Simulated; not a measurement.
# InAgP: one candidate structure, part 3 of 3

Where does InAgP go from the start given, matlockite type (P4/nmm, No. 129)?

DFT PBE, scalar-relativistic, plane waves, PAW. The steps go on from the part before.

## Step 4: The relaxation

The input, input.yaml:

```yaml
crystal:
  lattice:
    - [4.7301685739, 0.0, 0.0]
    - [0.0, 4.7301685739, 0.0]
    - [0.0, 0.0, 5.9591553277]
  atoms:
    - { symbol: In, position: [0.5, 0.0, 0.321384976] }
    - { symbol: In, position: [0.0, 0.5, 0.678615024] }
    - { symbol: Ag, position: [0.5, 0.0, 0.7926826299] }
    - { symbol: Ag, position: [0.0, 0.5, 0.2073173701] }
    - { symbol: P, position: [0.0, 0.0, 0.0] }
    - { symbol: P, position: [0.5, 0.5, 0.0] }
basis:
  ecutwfc: 420
kpoints:
  mp_grid: { grid: [8, 8, 6] }
hamiltonian:
  xc: pbe
scf:
  occupations: { method: gaussian, width: 0.1 }
output:
  forces: true
  stress: true
  eigenvalues: true
relax:
  adjacent_minimum: "off"
  f_tol: 0.01
  max_steps: 80
  cell: { stress_tol: 0.05 }
```

The run is started by

```bash
$ dft run input.yaml --threads 1 --pin off --max-ram 2560MiB --backend cpu --events-out ev --progress --plain --runs-dir out
```

Standard output:

```text
Warning: RAYON_NUM_THREADS=1 ignored (pool sized by the plan → 1); use --threads N
Engine: dft, aarch64-unknown-linux-gnu
Pseudopotentials: kind: paw
Pseudopotential: In, paw, valence charge 13, recommended cutoff 420 eV (normal), In.paw
Pseudopotential: Ag, paw, valence charge 19, recommended cutoff 420 eV (normal), Ag.paw
Pseudopotential: P, paw, valence charge 5, recommended cutoff 420 eV (normal), P.paw
Functional definition: PBE
  parameter kappa = 0.804
  parameter beta = 0.06672455060314922
  exchange = pbe_x(kappa = kappa, mu = beta*pi^2/3)
  correlation = pbe_c(beta = beta)
Crystal: 6 atoms, lattice volume = 133.333 Å³
Basis set: ecut = 420 eV, 2579 PW (Γ), exchange–correlation on 64×64×80 points (8 copies of the dense FFT grid, shifted against one another)
Bands: 45, of which v1, the nominal top of the filled ones, is band 37 counted from 1 (36 counted from 0)
Symmetry: 16 space group operations
Space group: P4/nmm (ITA 129), of the structure as read, at distance tolerance 5.1e-5 Å
k-points: 60 of 384
Non-local potential: In, projectors of the file, l = 0: 2, l = 1: 2, l = 2: 2, l = 3: 2
Non-local potential: Ag, projectors of the file, l = 0: 3, l = 1: 2, l = 2: 2, l = 3: 1
Non-local potential: P, projectors of the file, l = 0: 2, l = 1: 2, l = 2: 2
PAW form: soft (Blöchl's): semilocal exchange-correlation on the pseudo side does not see the compensation charge
PAW one-centre angular grid: In, 590 points (default); XC on 64 Gauss nodes
PAW one-centre angular grid: Ag, 590 points (default); XC on 64 Gauss nodes
PAW one-centre angular grid: P, 110 points (default); XC on 64 Gauss nodes
Initial density: superposition of atomic densities (neutral atoms: chi_scale 0, normalization atom), corrected by the library's trained network
Initial wavefunctions: pseudopotential atomic-orbital guess
Functional: x = pbe(κ = 0.804, μ = 0.2195149727645171), c = pbe(β = 0.06672455060314922)
SCF iter   1: F=—  HF=-27886.771789 eV  |F-HF|=—  |Δ(HF+E_count)|=         —  Δρ=2.13e-3  dr2=5.17e-3  ethr=1.77e-3  ⟨swp⟩=8.3  Hψ=11684  notcnv=0  defer=9
preconditioner: auto → LDOS  [metal: Δε(μ)=0.025 eV  Ē_g=11.113 eV  σ=0.100 eV  W_gap=0.14  n_scr=28 (ndim 8)  ℏωp=24.5 eV  f_vac=0.016  D(μ)=2.26/eV (n_scr^D=14)  β→1.0]
SCF iter   2: F=—  HF=-27886.772588 eV  |F-HF|=—  |Δ(HF+E_count)|=   7.99e-4  Δρ=9.51e-4  dr2=1.55e-3  ethr=6.98e-6  ⟨swp⟩=2.6  Hψ=5010  notcnv=0  defer=12
SCF iter   3: F=—  HF=-27886.772233 eV  |F-HF|=—  |Δ(HF+E_count)|=   3.55e-4  Δρ=3.95e-4  dr2=2.38e-4  ethr=2.09e-6  ⟨swp⟩=2.0  Hψ=4315  notcnv=0  defer=12
SCF iter   4: F=—  HF=-27886.772164 eV  |F-HF|=—  |Δ(HF+E_count)|=   6.84e-5  Δρ=7.38e-5  dr2=4.93e-6  ethr=3.22e-7  ⟨swp⟩=2.0  Hψ=4315  notcnv=0  defer=12
SCF iter   5: F=—  HF=-27886.772099 eV  |F-HF|=—  |Δ(HF+E_count)|=   6.55e-5  Δρ=2.14e-5  dr2=1.00e-6  ethr=6.67e-9  ⟨swp⟩=2.3  Hψ=4401  notcnv=0  defer=12
SCF iter   6: F=-27886.772099 eV  HF=-27886.772099 eV  |F-HF|=5.50e-9  |Δ(HF+E_count)|=   2.28e-7  Δρ=4.87e-6  dr2=3.07e-8  ethr=1.35e-10  ⟨swp⟩=9.2  Hψ=13501  notcnv=0
SCF 1 converged in 6 iterations: F = -27886.772099 eV  dr2 = 3.07e-8
relax step   1: F+E_penalty+E_count = -27886.77209852 eV  Δ(F+E_penalty+E_count) = +0.000e0 eV  max|allowed force component| = 1.215e-2 eV/Å  Δτ_max = 0.0000 Å  P = -0.344 GPa  Ω = 133.333 Å³  (6 SCF iters, dr2 threshold 1.00e-7 eV, accepted)
Crystal: 6 atoms, lattice volume = 132.452 Å³
Initial density: handed on by an earlier stage of this run
Initial wavefunctions: those handed on with the density
iter 1 solved again at ethr=1.02e-6 eV; its pass at ethr=3.10e-3 eV (dr2=7.56e-4 eV) is discarded
SCF iter   1: F=—  HF=-27886.774131 eV  |F-HF|=—  |Δ(HF+E_count)|=         —  Δρ=7.31e-4  dr2=9.62e-4  ethr=1.02e-6  ⟨swp⟩=3.0  Hψ=12857  notcnv=0
preconditioner: auto → LDOS  [metal: Δε(μ)=0.046 eV  Ē_g=11.141 eV  σ=0.100 eV  W_gap=0.25  n_scr=28 (ndim 8)  ℏωp=24.6 eV  f_vac=0.015  D(μ)=2.28/eV (n_scr^D=14)  β→1.0]
SCF iter   2: F=—  HF=-27886.774047 eV  |F-HF|=—  |Δ(HF+E_count)|=   8.43e-5  Δρ=6.66e-4  dr2=5.46e-4  ethr=1.02e-6  ⟨swp⟩=2.0  Hψ=4924  notcnv=0
SCF iter   3: F=—  HF=-27886.773831 eV  |F-HF|=—  |Δ(HF+E_count)|=   2.16e-4  Δρ=1.10e-4  dr2=1.95e-5  ethr=7.37e-7  ⟨swp⟩=2.0  Hψ=4769  notcnv=0
SCF iter   4: F=-27886.773826 eV  HF=-27886.773826 eV  |F-HF|=3.84e-7  |Δ(HF+E_count)|=   4.32e-6  Δρ=2.12e-5  dr2=5.65e-7  ethr=8.11e-10  ⟨swp⟩=6.4  Hψ=13867  notcnv=0
SCF 2 converged in 4 iterations: F = -27886.773826 eV  dr2 = 5.65e-7
relax step   2: F+E_penalty+E_count = -27886.77382590 eV  Δ(F+E_penalty+E_count) = -1.727e-3 eV  max|allowed force component| = 1.475e-2 eV/Å  Δτ_max = 0.0027 Å  P = +0.064 GPa  Ω = 132.452 Å³  energy of the carried Pulay correction = +2.461e-4 eV  (4 SCF iters, dr2 threshold 6.00e-7 eV, accepted)
Crystal: 6 atoms, lattice volume = 132.584 Å³
iter 1 solved again at ethr=7.93e-8 eV; its pass at ethr=3.10e-3 eV (dr2=5.87e-5 eV) is discarded
SCF iter   1: F=—  HF=-27886.774230 eV  |F-HF|=—  |Δ(HF+E_count)|=         —  Δρ=1.72e-4  dr2=3.08e-5  ethr=7.93e-8  ⟨swp⟩=3.1  Hψ=12947  notcnv=0
preconditioner: auto → LDOS  [metal: Δε(μ)=0.004 eV  Ē_g=11.146 eV  σ=0.100 eV  W_gap=0.03  n_scr=28 (ndim 8)  ℏωp=24.6 eV  f_vac=0.016  D(μ)=2.32/eV (n_scr^D=14)  β→1.0]
SCF iter   2: F=—  HF=-27886.774146 eV  |F-HF|=—  |Δ(HF+E_count)|=   8.39e-5  Δρ=9.00e-5  dr2=1.12e-5  ethr=4.16e-8  ⟨swp⟩=2.0  Hψ=4439  notcnv=0
SCF iter   3: F=—  HF=-27886.774142 eV  |F-HF|=—  |Δ(HF+E_count)|=   3.65e-6  Δρ=2.60e-5  dr2=1.39e-6  ethr=1.51e-8  ⟨swp⟩=2.1  Hψ=4432  notcnv=0
SCF iter   4: F=—  HF=-27886.774142 eV  |F-HF|=—  |Δ(HF+E_count)|=   3.31e-7  Δρ=8.68e-6  dr2=8.17e-8  ethr=1.88e-9  ⟨swp⟩=2.0  Hψ=4429  notcnv=0
SCF iter   5: F=-27886.774142 eV  HF=-27886.774142 eV  |F-HF|=3.71e-10  |Δ(HF+E_count)|=   2.52e-8  Δρ=1.38e-6  dr2=2.60e-9  ethr=4.68e-11  ⟨swp⟩=7.2  Hψ=10578  notcnv=0
SCF 3 converged in 5 iterations: F = -27886.774142 eV  dr2 = 2.60e-9
relax step   3: F+E_penalty+E_count = -27886.77414211 eV  Δ(F+E_penalty+E_count) = -3.162e-4 eV  max|allowed force component| = 4.088e-3 eV/Å  Δτ_max = 0.0029 Å  P = +0.046 GPa  Ω = 132.584 Å³  energy of the carried Pulay correction = +2.092e-4 eV  (5 SCF iters, dr2 threshold 3.46e-8 eV, accepted)
Crystal: 6 atoms, lattice volume = 132.805 Å³
iter 1 solved again at ethr=1.41e-7 eV; its pass at ethr=3.10e-3 eV (dr2=1.04e-4 eV) is discarded
SCF iter   1: F=—  HF=-27886.774361 eV  |F-HF|=—  |Δ(HF+E_count)|=         —  Δρ=2.05e-4  dr2=5.10e-5  ethr=1.41e-7  ⟨swp⟩=3.0  Hψ=12975  notcnv=0
preconditioner: auto → LDOS  [metal: Δε(μ)=0.040 eV  Ē_g=11.144 eV  σ=0.100 eV  W_gap=0.22  n_scr=28 (ndim 8)  ℏωp=24.5 eV  f_vac=0.016  D(μ)=2.38/eV (n_scr^D=14)  β→1.0]
SCF iter   2: F=—  HF=-27886.774276 eV  |F-HF|=—  |Δ(HF+E_count)|=   8.50e-5  Δρ=1.12e-4  dr2=1.31e-5  ethr=6.89e-8  ⟨swp⟩=2.1  Hψ=4781  notcnv=0
SCF iter   3: F=—  HF=-27886.774265 eV  |F-HF|=—  |Δ(HF+E_count)|=   1.15e-5  Δρ=3.12e-5  dr2=1.17e-6  ethr=1.78e-8  ⟨swp⟩=2.0  Hψ=4788  notcnv=0
SCF iter   4: F=—  HF=-27886.774264 eV  |F-HF|=—  |Δ(HF+E_count)|=   2.93e-7  Δρ=6.59e-6  dr2=4.74e-8  ethr=1.58e-9  ⟨swp⟩=2.0  Hψ=4420  notcnv=0
SCF iter   5: F=-27886.774264 eV  HF=-27886.774264 eV  |F-HF|=5.82e-9  |Δ(HF+E_count)|=   3.99e-9  Δρ=1.92e-6  dr2=8.51e-9  ethr=2.28e-11  ⟨swp⟩=7.4  Hψ=10822  notcnv=0
SCF 4 converged in 5 iterations: F = -27886.774264 eV  dr2 = 8.51e-9
relax step   4: F+E_penalty+E_count = -27886.77426425 eV  Δ(F+E_penalty+E_count) = -1.221e-4 eV  max|allowed force component| = 3.900e-3 eV/Å  Δτ_max = 0.0036 Å  P = -0.007 GPa  Ω = 132.805 Å³  energy of the carried Pulay correction = +1.473e-4 eV  (5 SCF iters, dr2 threshold 1.69e-8 eV, accepted)
Initial wavefunctions: pseudopotential atomic-orbital guess (no wavefunctions were taken with the density)
iter 1 solved again at ethr=1.75e-7 eV; its pass at ethr=3.10e-3 eV (dr2=1.30e-4 eV) is discarded
SCF iter   1: F=—  HF=-27886.774204 eV  |F-HF|=—  |Δ(HF+E_count)|=         —  Δρ=1.76e-5  dr2=7.29e-8  ethr=1.75e-7  ⟨swp⟩=4.1  Hψ=18589  notcnv=0
eigensolver tolerance schedule: the retry pair's looser diagonalisation over-reported the residual by 1777.75 of it (diagonalisation noise at 0.11 of the residual, at the tolerance the schedule requests for it); recorded, not acted on — ethr = c·dr2/N_el stays at c = 1.0e-1
preconditioner: auto → LDOS  [metal: Δε(μ)=0.041 eV  Ē_g=11.143 eV  σ=0.100 eV  W_gap=0.23  n_scr=28 (ndim 8)  ℏωp=24.5 eV  f_vac=0.016  D(μ)=2.38/eV (n_scr^D=14)  β→1.0]
SCF iter   2: F=—  HF=-27886.774117 eV  |F-HF|=—  |Δ(HF+E_count)|=   8.69e-5  Δρ=5.37e-6  dr2=2.50e-8  ethr=9.85e-11  ⟨swp⟩=3.0  Hψ=5637  notcnv=0
SCF iter   3: F=—  HF=-27886.774117 eV  |F-HF|=—  |Δ(HF+E_count)|=   7.48e-9  Δρ=2.02e-6  dr2=4.96e-9  ethr=3.38e-11  ⟨swp⟩=2.0  Hψ=4936  notcnv=0
SCF iter   4: F=—  HF=-27886.774117 eV  |F-HF|=—  |Δ(HF+E_count)|=   1.04e-9  Δρ=4.39e-7  dr2=1.90e-10  ethr=6.70e-12  ⟨swp⟩=3.0  Hψ=5524  notcnv=0
SCF iter   5: F=-27886.774117 eV  HF=-27886.774117 eV  |F-HF|=2.55e-11  |Δ(HF+E_count)|=  1.46e-11  Δρ=9.60e-8  dr2=2.23e-11  ethr=1.00e-12  ⟨swp⟩=7.5  Hψ=10749  notcnv=0
SCF 5 converged in 5 iterations: F = -27886.774117 eV  dr2 = 2.23e-11
relax step   5: F+E_penalty+E_count = -27886.77411687 eV  Δ(F+E_penalty+E_count) = +1.474e-4 eV  max|allowed force component| = 3.987e-3 eV/Å  Δτ_max = 0.0000 Å  P = -0.007 GPa  Ω = 132.805 Å³  stress off target by 8.82e-3 GPa  SCF on the basis re-selected at this cell (its energy is not comparable with the rows above)  (5 SCF iters)
basis re-selected at this cell: Δ(F+E_penalty+E_count) = +1.474e-4 eV, ΔP = +0.000 GPa vs the last step (what re-selecting the basis moved, of the pressure what is left beyond the Pulay correction that the steps carried, after the strain that the cell walked since its last selection, with what the two solves' SCF thresholds leave and, on support functions, any second-order correction that the steps lacked; it is no measure of the basis error at this ecutwfc). This SCF's stress stands 8.82e-3 GPa from its target on what of the cell is left free (relax.cell.stress_tol is 5.00e-2 GPa) and its largest allowed force component is 3.99e-3 eV/Å (relax.f_tol is 1.00e-2 eV/Å): within both
SCF converged after 5 iterations
Free energy (F): -27886.774117 eV
Harris-Foulkes:  -27886.774117 eV  (|F-HF|=2.55e-11)
Internal energy: -27886.762197 eV  (E = F + TS)
E sigma→0 (E₀):  -27886.768157 eV
Entropy (-TS):   -0.011919 eV (-1.987 meV/atom)
Fermi energy:    10.403301 eV
--- Per-component energies (eV) ---
  E_band       = -742.477679
  E_kinetic    = 1670.711618
  E_local      = -8704.953485  (includes V_loc(G=0)·N_el)
  E_nonlocal   = 960.101891
  E_hartree    = 3776.759180
  E_xc         = -921.798790
  E_vxc        = -787.494299  (∫ρ·V_xc dr)
  E_paw        = -17246.129234  (= ΣΔE_a)
  E_vpaw       = -1434.362293  (= ΣTr[D̂ρ^β])
  E_aug_tail   = 0.000680  (compensation charges beyond the density's cutoff)
  E_ewald      = -7421.454059
  E_smearing   = -0.011919  (= −TS)
  E_closure    = 0.000000  (closes the sum)
  Σ components = -27886.774117   (vs F -27886.774117, Δ=0.00e0)
--- Forces (eV/Å), atoms counted from 1 ---
  atom   1  In     0.00000000     0.00000000    -0.00398682
  atom   2  In    -0.00000000     0.00000000     0.00398682
  atom   3  Ag    -0.00000000     0.00000000     0.00354651
  atom   4  Ag     0.00000000     0.00000000    -0.00354651
  atom   5  P      0.00000000     0.00000000     0.00000000
  atom   6  P     -0.00000000     0.00000000    -0.00000000
  max |Σ_I F_I| component: 8.67e-19 eV/Å
--- Stress (GPa, compression-positive) ---
       -0.008821      -0.000000      -0.000000
       -0.000000      -0.008821      -0.000000
       -0.000000      -0.000000      -0.003372
  P = ⅓ Tr σ = -0.0070 GPa (-0.070 kbar)
--- Band table (eV; the first three rows and the last of 60) ---
  k-point 0: bands = ["-81.9541", "-81.9540", "-45.4516", "-45.4511", "-45.4185", "-45.4185", "-45.4180", "-45.4180", "-4.1642", "-4.1565", "-4.1341", "-4.1282", "-4.1282", "-4.1282", "-4.1106", "-4.0833", "-4.0815", "-4.0815", "-1.6049", "1.0324", "3.6750", "4.6657", "4.6657", "4.7395", "5.0979", "5.5641", "5.5641", "5.5853", "5.8450", "6.1958", "6.7765", "7.0437", "7.3014", "7.3014", "8.6625", "10.6616", "10.6616", "10.7075", "12.0177", "12.4220", "12.8165", "12.8165", "13.7781", "13.7781", "15.3285"]
  k-point 1: bands = ["-81.9541", "-81.9540", "-45.4516", "-45.4512", "-45.4185", "-45.4185", "-45.4180", "-45.4180", "-4.1607", "-4.1510", "-4.1333", "-4.1251", "-4.1251", "-4.1222", "-4.1139", "-4.0840", "-4.0834", "-4.0834", "-1.5829", "1.0333", "3.4925", "4.6458", "4.6458", "4.8524", "5.0885", "5.5264", "5.5264", "5.5883", "5.8414", "5.8488", "6.7802", "7.4342", "7.4342", "7.6532", "8.6943", "10.6773", "10.7055", "10.7055", "11.0407", "12.0734", "12.0734", "13.0560", "14.6313", "14.6313", "14.9981"]
  k-point 2: bands = ["-81.9541", "-81.9540", "-45.4516", "-45.4512", "-45.4185", "-45.4185", "-45.4181", "-45.4181", "-4.1515", "-4.1400", "-4.1318", "-4.1226", "-4.1176", "-4.1176", "-4.1103", "-4.0883", "-4.0883", "-4.0855", "-1.5368", "1.0349", "3.1839", "4.6072", "4.6072", "5.0433", "5.0698", "5.4605", "5.4605", "5.5273", "5.5946", "5.8339", "6.7875", "7.7191", "7.7191", "8.3042", "9.0171", "10.3668", "10.6205", "10.7951", "10.7951", "11.2624", "11.2624", "12.4065", "15.0812", "15.6026", "15.6026"]
  k-point 59: bands = ["-81.9541", "-81.9541", "-45.4514", "-45.4514", "-45.4186", "-45.4186", "-45.4181", "-45.4181", "-4.1272", "-4.1272", "-4.1220", "-4.1220", "-4.1210", "-4.1210", "-4.1096", "-4.1096", "-4.1005", "-4.1005", "0.1149", "0.1149", "3.5271", "3.5271", "5.3621", "5.3621", "5.3688", "5.3688", "5.4941", "5.4941", "6.0260", "6.0260", "6.1577", "6.1577", "6.8358", "6.8358", "6.9702", "6.9702", "12.1446", "12.1446", "13.4195", "13.4195", "14.1385", "14.1385", "14.2489", "14.2489", "15.7866"]
--- Relaxed structure (4 steps of the walk, 4 accepted, 1 SCFs on fresh bases) ---
  F+E_penalty+E_count = -27886.77411687 eV   max|allowed force component| = 3.987e-3 eV/Å   (the final SCF, on the basis selected at the relaxed cell)
  cell:  # Å, volume = 132.8050 Å³
    - [4.742673393312955, -2.2290225885480668e-35, 0.0]
    - [-2.2290225885480668e-35, 4.742673393312955, 0.0]
    - [0.0, 0.0, 5.904295700526729]
  atoms:
    - { symbol: In, position: [0.49999999999999994, 4.066286841696277e-35, 0.32108328021606775] }
    - { symbol: In, position: [2.5447427431736803e-36, 0.49999999999999994, 0.678916719783932] }
    - { symbol: Ag, position: [0.49999999999999994, -5.301547381611854e-38, 0.7941446389167586] }
    - { symbol: Ag, position: [-3.180928428967099e-37, 0.49999999999999994, 0.20585536108324134] }
    - { symbol: P, position: [-1.2723713715868401e-36, 1.060309476322367e-37, 6.598430068625593e-35] }
    - { symbol: P, position: [0.49999999999999994, 0.49999999999999994, -1.6832729766902019e-34] }
```

Run time: 95 s. Hardware: 1 thread of Arm Neoverse V2, shared host; peak memory 0.56 GiB.

Step by step:

| step | energy from step 1 (eV/cell) | largest force component (eV/Å) | pressure (GPa) | volume (Å³) |
| --- | --- | --- | --- | --- |
| 1 | 0.0000 | 0.0121 | -0.34 | 133.33 |
| 2 | -0.0017 | 0.0148 | 0.06 | 132.45 |
| 3 | -0.0020 | 0.0041 | 0.05 | 132.58 |
| 4 | -0.0022 | 0.0039 | -0.01 | 132.81 |
| 5 | -0.0020 | 0.0040 | -0.01 | 132.81 |

Step 1 is the start. Step 5 repeats the geometry before it on a plane-wave basis chosen anew for that cell, so its energy need not be comparable with the rows above.

|  | before | after | change |
| --- | --- | --- | --- |
| a (Å) | 4.730 | 4.743 | +0.3 % |
| b (Å) | 4.730 | 4.743 | +0.3 % |
| c (Å) | 5.959 | 5.904 | -0.9 % |
| volume (Å³/atom) | 22.22 | 22.13 | -0.4 % |
| shortest distance (Å) | 2.668 | 2.665 | -0.1 % |
| space group (0.01 Å) | P4/nmm | P4/nmm | same |

Forces and stress were held to the start's 16 operations: a distortion of lower symmetry was not tested.

## Step 5: Results

This closing draws on all 3 parts. Changes of volume or cell count from the first structure of part 1.

Formation energies count from the elements, computed with the same settings in runs not shown here.

| quantity | value |
| --- | --- |
| cell | a = 4.743 Å, b = 4.743 Å, c = 5.904 Å, α = 90.00°, β = 90.00°, γ = 90.00° |
| space group | P4/nmm (No. 129) |
| volume | 22.13 Å³/atom |
| gap on the mesh | none (metal) |
| formation energy from the elements | +0.229 eV/atom |

The space group stayed P4/nmm, and from the first guess the volume went from 18.68 to 22.13 Å³/atom. The formation energy of +0.23 eV/atom is positive, so the elements lie lower than this structure; another structure of the compound can lie lower.
